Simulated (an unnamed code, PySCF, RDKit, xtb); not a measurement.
# Which structure has the formula CHBClGe+?, part 2 of 2

Only the formula CHBClGe+ is given (charge +1). Aim: find the structure of lowest free energy at 298.15 K, then its properties.

xtb, the unnamed code and PySCF; isolated molecules. Earlier steps stand in the parts before.

## (12) Density, orbitals and dipole (PBE0/def2-TZVPD)

input.yaml reads:

```yaml
crystal:
  periodic: [false, false, false]
  atoms:
    - {symbol: C, position_ang: [1.226968, -0.740557, -1.371168]}
    - {symbol: B, position_ang: [1.061628, -1.576488, -2.498634]}
    - {symbol: Cl, position_ang: [0.800179, -2.567338, -3.781719]}
    - {symbol: Ge, position_ang: [0.046192, -0.448017, 0.033296]}
    - {symbol: H, position_ang: [2.168548, -0.174178, -1.283090]}
basis:
  gaussian: {orbitals: def2-TZVPD}
output: {forces: true, orbitals: {seedname: orbitals}}
total_charge: 1
hamiltonian: {xc: pbe0}
```

Started as:

```console
$ dft run input.yaml --threads 1 --pin off --max-ram 2610MiB --events-out events.jsonl --progress --plain --runs-dir runs
```

Log (excerpt; [...] marks lines left out):

```text
Warning: RAYON_NUM_THREADS=1 ignored (pool sized by the plan → 1); use --threads N
Functional definition: PBE0
  name "PBE0"
[...]
1124 factors; their error is unknown
[...]
mean field -70749.87385101 eV, -2600.0099080376 hartree, gradient 3.5e-5 eV, S^2 0.000000; 0 other end points of the search recorded, 0 dependent functions left out
[...]
reference -70749.87388621 eV, -2600.0099093313 hartree; 30, 30 occupied and 153, 153 virtual orbitals, 1124 factors
Total energy: -70749.87388621 eV, -2600.0099093313 hartree
Atom 0 at     1.226968    -0.740557    -1.371168 Å, force     0.021662     0.066037     0.082648 eV/Å
Atom 1 at     1.061628    -1.576488    -2.498634 Å, force    -0.064316    -0.035070    -0.000686 eV/Å
Atom 2 at     0.800179    -2.567338    -3.781719 Å, force     0.033080     0.117050     0.149771 eV/Å
Atom 3 at     0.046192    -0.448017     0.033296 Å, force     0.177301    -0.063010    -0.239834 eV/Å
Atom 4 at     2.168548    -0.174178    -1.283090 Å, force    -0.167727    -0.085007     0.008101 eV/Å
Dipole moment:     0.047216     0.098342     0.110095 e Å
```

Run time: 9.6 s. Hardware: 1 thread of Arm Neoverse V1, shared host.

## (13) Frequencies after a tight-binding relaxation (GFN2-xTB)

start.xyz reads:

```xyz
5
c212a
C      1.226968    -0.740557    -1.371168
B      1.061628    -1.576488    -2.498634
Cl     0.800179    -2.567338    -3.781719
Ge     0.046192    -0.448017     0.033296
H      2.168548    -0.174178    -1.283090
```

Started as:

```console
$ xtb start.xyz --gfn 2 --ohess tight --chrg 1
```

Log (excerpt; [...] marks lines left out):

```text
* xtb version 6.7.1
[...]
          :  # basis functions                  29          :
[...]
          :  # electrons                        18          :
[...]
          :  Hamiltonian                  GFN2-xTB          :
[...]
          :  net charge                          1          :
          :  unpaired electrons                  0          :
[...]
   *** convergence criteria satisfied after 24 iterations ***
[...]
   *** GEOMETRY OPTIMIZATION CONVERGED AFTER 10 ITERATIONS ***
[...]
   *** convergence criteria satisfied after 3 iterations ***
[...]
         ::                     SUMMARY                     ::
         :::::::::::::::::::::::::::::::::::::::::::::::::::::
         :: total energy              -9.910689120324 Eh    ::
         :: gradient norm              0.000145765136 Eh/a0 ::
         :: HOMO-LUMO gap              2.387559211723 eV    ::
         ::.................................................::
         :: SCC energy                -9.993162868927 Eh    ::
         :: -> isotropic ES            0.102239593319 Eh    ::
         :: -> anisotropic ES         -0.010081792278 Eh    ::
         :: -> anisotropic XC         -0.002497157184 Eh    ::
         :: -> dispersion             -0.003163928079 Eh    ::
         :: repulsion energy           0.082473748603 Eh    ::
         :: add. restraining           0.000000000000 Eh    ::
         :: total charge               1.000000000000 e     ::
         :::::::::::::::::::::::::::::::::::::::::::::::::::::
[...]
         9        2.0000           -0.5895434             -16.0423 (HOMO)
        10                         -0.5018025             -13.6547 (LUMO)
[...]
     #   Z          covCN         q      C6AA      α(0)
     1   6          2.728    -0.209    33.523     9.479
     2   5          1.738     0.340    34.339    12.348
     3  17          0.826     0.158    94.511    14.872
     4  32          0.904     0.508   272.272    35.292
     5   1          0.924     0.203     1.083     1.628
[...]
          | TOTAL ENERGY               -9.910689120341 Eh   |
          | TOTAL ENTHALPY             -9.886914122300 Eh   |
          | TOTAL FREE ENERGY          -9.922673320930 Eh   |
          | GRADIENT NORM               0.000145974046 Eh/α |
[...]
```

## (14) Electronic excitations (TD-B3LYP/def2-SVPD)

An in-house driver calls PySCF's response routines at TD-B3LYP/def2-SVPD; it has no typed input.

Log:

```text
coarse grid: 26568 points
cycle   1  E = -2600.0011992830  dE =  9.837e-02  |g| = 6.285e-01  |ddm| = 3.460e+00
cycle   2  E = -2599.7065400343  dE =  2.947e-01  |g| = 1.144e+00  |ddm| = 2.027e+00
cycle   3  E = -2600.0732572071  dE = -3.667e-01  |g| = 2.136e-01  |ddm| = 1.438e+00
cycle   4  E = -2600.0898948156  dE = -1.664e-02  |g| = 6.537e-02  |ddm| = 3.460e-01
cycle   5  E = -2600.0910514095  dE = -1.157e-03  |g| = 2.530e-02  |ddm| = 1.133e-01
cycle   6  E = -2600.0912195784  dE = -1.682e-04  |g| = 3.782e-03  |ddm| = 2.934e-02
cycle   7  E = -2600.0912230511  dE = -3.473e-06  |g| = 1.280e-03  |ddm| = 6.802e-03
final grid: 52576 points
cycle   8  E = -2600.0912110874  dE =  6.212e-07  |g| = 1.964e-03  |ddm| = 4.411e-03
cycle   9  E = -2600.0912093361  dE =  1.751e-06  |g| = 3.147e-03  |ddm| = 6.230e-03
cycle  10  E = -2600.0912121953  dE = -2.859e-06  |g| = 3.089e-04  |ddm| = 3.682e-03
cycle  11  E = -2600.0912122262  dE = -3.093e-08  |g| = 3.508e-05  |ddm| = 4.129e-04
cycle  12  E = -2600.0912122266  dE = -3.829e-10  |g| = 6.875e-06  |ddm| = 5.104e-05
converged SCF energy = -2600.0912122266

Static polarisability (au): isotropic 66.087, principal 43.326 49.646 105.290

Singlet excitations
state   eV       nm        f      main configurations
  1   2.8536    434.5   0.00001   H->L 1.00
  2   3.9505    313.8   0.02782   H-1->L 0.95
  3   4.2695    290.4   0.13709   H->L+1 0.85, H-1->L+2 0.09
  4   4.4433    279.0   0.02315   H-1->L+1 0.98
  5   4.5222    274.2   0.00061   H->L+2 0.99
  6   6.2062    199.8   0.31287   H-1->L+2 0.75
  7   6.3626    194.9   0.02240   H-2->L 0.91
  8   6.4114    193.4   0.00000   H-3->L 0.98

Triplet excitations (Tamm-Dancoff, eV): 2.6292 2.7929 2.8745
```

The roots found:

```tsv
excited state	energy (eV)	strength
1	2.854	0.0000
2	3.950	0.0278
3	4.269	0.1371
4	4.443	0.0232
5	4.522	0.0006
6	6.206	0.3129
7	6.363	0.0224
8	6.411	0.0000
```

## (15) NMR shieldings (GIAO PBE0/pcSseg-1)

An in-house driver calls PySCF's response routines at GIAO PBE0/pcSseg-1; it has no typed input.

Log:

```text
coarse grid: 26568 points
cycle   1  E = -2599.6189016313  dE =  5.575e-02  |g| = 9.491e-01  |ddm| = 2.359e+00
cycle   2  E = -2599.4176919716  dE =  2.012e-01  |g| = 1.239e+00  |ddm| = 1.574e+00
cycle   3  E = -2599.6952791174  dE = -2.776e-01  |g| = 2.735e-01  |ddm| = 1.149e+00
cycle   4  E = -2599.7204178182  dE = -2.514e-02  |g| = 7.911e-02  |ddm| = 3.393e-01
cycle   5  E = -2599.7219274445  dE = -1.510e-03  |g| = 2.295e-02  |ddm| = 7.698e-02
cycle   6  E = -2599.7220573287  dE = -1.299e-04  |g| = 4.187e-03  |ddm| = 2.366e-02
cycle   7  E = -2599.7220602810  dE = -2.952e-06  |g| = 1.360e-03  |ddm| = 3.775e-03
final grid: 52576 points
cycle   8  E = -2599.7220636397  dE =  5.265e-07  |g| = 1.921e-03  |ddm| = 3.140e-03
cycle   9  E = -2599.7220623297  dE =  1.310e-06  |g| = 2.878e-03  |ddm| = 4.312e-03
cycle  10  E = -2599.7220647231  dE = -2.393e-06  |g| = 1.406e-04  |ddm| = 2.580e-03
cycle  11  E = -2599.7220647280  dE = -4.910e-09  |g| = 3.503e-05  |ddm| = 1.356e-04
cycle  12  E = -2599.7220647284  dE = -4.147e-10  |g| = 5.250e-06  |ddm| = 4.060e-05
converged SCF energy = -2599.7220647284

GIAO shielding tensors (ppm)
atom      isotropic    diamagn.    paramagn.     s11        s22        s33       span
  0 C       68.872     269.726    -200.853    -79.606     67.781    218.442    298.048
  1 B       31.611     199.078    -167.468    -17.806    -15.454    128.092    145.898
  2 Cl     705.107    1146.334    -441.227    524.048    699.036    892.238    368.190
  3 Ge       4.379    2752.858   -2748.479  -1090.264   -764.005   1867.407   2957.671
  4 H       23.537      27.946      -4.409     18.545     25.279     26.786      8.242
```

Isotropic shieldings, averaged over atoms that the bond graph makes equivalent (absolute, not shifts):

```tsv
atoms	shielding (ppm)
C1	68.9
B2	31.6
Cl3	705.1
Ge4	4.4
H5	23.54
```

## (16) One electron fewer at the same geometry (PBE0/def2-TZVPD)

input.yaml, as its differences from that of step 12:

```diff
@@ -9,5 +9,9 @@
 basis:
-  gaussian: {orbitals: def2-TZVPD}
-output: {forces: true, orbitals: {seedname: orbitals}}
-total_charge: 1
-hamiltonian: {xc: pbe0}
+  gaussian:
+    orbitals: def2-TZVPD
+magnetization:
+  spin_polarized: true
+  initial_magnetization: 1
+total_charge: 2
+hamiltonian:
+  xc: {name: PBE0}
```

Started as:

```console
$ dft run input.yaml --threads 1 --pin off --max-ram 2610MiB --events-out events.jsonl --progress --plain --runs-dir runs
```

Log:

```text
Warning: RAYON_NUM_THREADS=1 ignored (pool sized by the plan → 1); use --threads N
[... 2 set-up lines as earlier in the session ...]
  parameter a = 0.25
  parameter kappa = 0.804
  parameter beta = 0.06672455060314922
  exchange = (1 - a)*pbe_x(kappa = kappa, mu = beta*pi^2/3) + a*exact_x
  correlation = pbe_c(beta = beta)
1124 factors; their error is unknown
mean field evaluation 1: about -70707.4634 eV, gradient 6.9e1 eV
mean field evaluation 2: about -70561.6665 eV, gradient 1.3e2 eV
mean field evaluation 4: about -70732.5071 eV, gradient 1.6e1 eV
mean field evaluation 8: about -70733.7972 eV, gradient 3.5e-1 eV
mean field evaluation 16: about -70733.8006 eV, gradient 1.1e-1 eV
mean field -70735.08689898 eV, -2599.4664975737 hartree, gradient 2.4e-5 eV, S^2 0.755027; 2 other end points of the search recorded, 0 dependent functions left out
reference -70735.08692937 eV, -2599.4664986904 hartree; 30, 29 occupied and 153, 154 virtual orbitals, 1124 factors
Total energy: -70735.08692937 eV, -2599.4664986904 hartree
```

Run time: 26 s. Hardware: 1 thread of Arm Neoverse V1, shared host; peak memory 0.52 GiB.

Difference from the parent: 14.79 eV.

## (17) One electron more at the same geometry (PBE0/def2-TZVPD)

input.yaml, as its differences from that of step 16:

```diff
@@ -14,4 +14,5 @@
   initial_magnetization: 1
-total_charge: 2
 hamiltonian:
-  xc: {name: PBE0}
+  xc: pbe0
+scf:
+  lower_state_search: "off"
```

Started as:

```console
$ dft run input.yaml --threads 1 --pin off --max-ram 2610MiB --events-out events.jsonl --progress --plain --runs-dir runs
```

Log (excerpt; [...] marks lines left out):

```text
Warning: RAYON_NUM_THREADS=1 ignored (pool sized by the plan → 1); use --threads N
[... 2 set-up lines as earlier in the session ...]
[...]
1124 factors; their error is unknown
[...]
mean field -70756.27076832 eV, -2600.2449904129 hartree, gradient 2.8e-6 eV, S^2 0.755879; 0 other end points of the search recorded, 0 dependent functions left out
reference -70756.27081312 eV, -2600.2449920591 hartree; 31, 30 occupied and 152, 153 virtual orbitals, 1124 factors
Total energy: -70756.27081312 eV, -2600.2449920591 hartree
Checks for a lower state left out: stability, starts, cluster_reference, orbital_swaps, neighbouring_geometries, increment
```

It took 12 s on 1 thread of Arm Neoverse V1, shared host.

Parent less the species with the added electron: 6.40 eV.

## (18) The triplet at the same geometry (PBE0/def2-TZVPD)

input.yaml, as its differences from that of step 17:

```diff
@@ -11,8 +11,7 @@
     orbitals: def2-TZVPD
+total_charge: 1
 magnetization:
   spin_polarized: true
-  initial_magnetization: 1
+  initial_magnetization: 2
 hamiltonian:
   xc: pbe0
-scf:
-  lower_state_search: "off"
```

Started as:

```console
$ dft run input.yaml --threads 1 --pin off --max-ram 2610MiB --events-out events.jsonl --progress --plain --runs-dir runs
```

Log (excerpt; [...] marks lines left out):

```text
Warning: RAYON_NUM_THREADS=1 ignored (pool sized by the plan → 1); use --threads N
[... 7 set-up lines as earlier in the session ...]
1124 factors; their error is unknown
mean field evaluation 1: about -70721.5776 eV, gradient 6.2e1 eV
mean field evaluation 2: about -70584.6811 eV, gradient 1.4e2 eV
mean field evaluation 4: about -70746.1630 eV, gradient 1.0e1 eV
mean field evaluation 8: about -70746.8036 eV, gradient 1.6e-1 eV
mean field evaluation 16: about -70747.0660 eV, gradient 2.5e-3 eV
mean field evaluation 32: about -70747.1418 eV, gradient 8.6e-2 eV
mean field evaluation 64: about -70747.0950 eV, gradient 3.2e-1 eV
mean field -70747.14349394 eV, -2599.9095692662 hartree, gradient 5.0e-6 eV, S^2 2.007353; 6 other end points of the search recorded, 0 dependent functions left out
reference -70747.14353101 eV, -2599.9095706282 hartree; 31, 29 occupied and 152, 154 virtual orbitals, 1124 factors
Total energy: -70747.14353101 eV, -2599.9095706282 hartree
```

Wall time 92 s (1 thread of Arm Neoverse V1, shared host); peak memory 0.8 GiB.

It lies 2.73 eV above the singlet.

## (19) Stability of the closed-shell solution (PBE0/def2-SVP)

geometry.xyz reads:

```xyz
5
CHBClGe
C      1.226968    -0.740557    -1.371168
B      1.061628    -1.576488    -2.498634
Cl     0.800179    -2.567338    -3.781719
Ge     0.046192    -0.448017     0.033296
H      2.168548    -0.174178    -1.283090
```

input.py reads:

```python
from pyscf import gto, dft

system = gto.Mole()
system.atom = 'geometry.xyz'
system.basis = 'def2-svp'
system.verbose = 3
system.charge = 1
system.max_memory = 1860
system.build()

calc0 = dft.RKS(system, xc='pbe0')
calc0 = calc0.density_fit(auxbasis='def2-universal-jkfit')
calc0.max_cycle = 100
calc0.grids.level = 3
calc0.kernel()
if not calc0.converged:
    calc0 = calc0.newton().run(calc0.mo_coeff, calc0.mo_occ)

etot = calc0.e_tot
print('E(%s) = %.9f' % ('PBE0', etot))
mo_i, mo_e, stable_i, stable_e = calc0.stability(internal=True, external=True, return_status=True)
print('stable: internal', stable_i, 'external', stable_e)
```

Started as:

```console
$ OMP_NUM_THREADS=1 python input.py
```

Log:

```text
converged SCF energy = -2599.52255406022
E(PBE0) = -2599.522554060
<class 'pyscf.df.df_jk.DFRKS'> wavefunction is stable in the internal stability analysis
<class 'pyscf.df.df_jk.DFRKS'> wavefunction is stable in the real -> complex stability analysis
<class 'pyscf.df.df_jk.DFRKS'> wavefunction is stable in the RHF/RKS -> UHF/UKS stability analysis
stable: internal True external True
```

## (20) Summary of results

This closing draws on all 2 parts.

| quantity | value |
| --- | --- |
| lowest structure found | Cl[B+][CH]=[Ge], singlet, Cs |
| next finalist | [BH][C]1[Cl][Ge]1 ‡, singlet, 48.4 kcal/mol higher in G |
| share at equilibrium, among the finalists | 100.0 % |
| funnel | 42 starts, 27 minima at GFN2-xTB, 7 screening runs, 3 relaxed, 3 ranked |
| harmonic wavenumbers, lowest and highest (PBE0-D3(BJ)/pcseg-1) | 86 and 3111 cm⁻¹ |
| rotational constants, same geometry | 0.9705, 0.03456, 0.03337 cm⁻¹ |
| HOMO energy (PBE0/def2-TZVPD) | -12.83 eV |
| LUMO energy (PBE0/def2-TZVPD) | -8.29 eV |
| HOMO–LUMO gap (PBE0/def2-TZVPD) | 4.54 eV |
| lowest excitation (TD-B3LYP/def2-SVPD) | 2.85 eV (f = 0.000) |
| strongest of the states computed, same level | 6.21 eV (f = 0.313) |
| lowest triplet excitation, same level, Tamm-Dancoff | 2.63 eV |
| vertical ionisation energy | 14.79 eV |
| vertical recombination energy (electron added) | 6.40 eV |
| vertical triplet less singlet | +2.73 eV |

In words: `Cl[B+][CH]=[Ge]` comes out lowest. Among the finalists first place is clear (48.4 kcal/mol); structures outside the list aren't covered. r2SCAN-D4/def2-SVP, PBE0-D3(BJ)/pcseg-1, HF/def2-TZVP and MP2/def2-TZVP already put its bonding pattern lowest among the structures in one piece. The search is not exhaustive (a finite list of starts, one conformer a finalist), so a lower isomer can't be ruled out.

‡ marks the bonded skeleton alone, with all bonds drawn single: no Lewis structure was assigned that passes a check against the bond lengths.
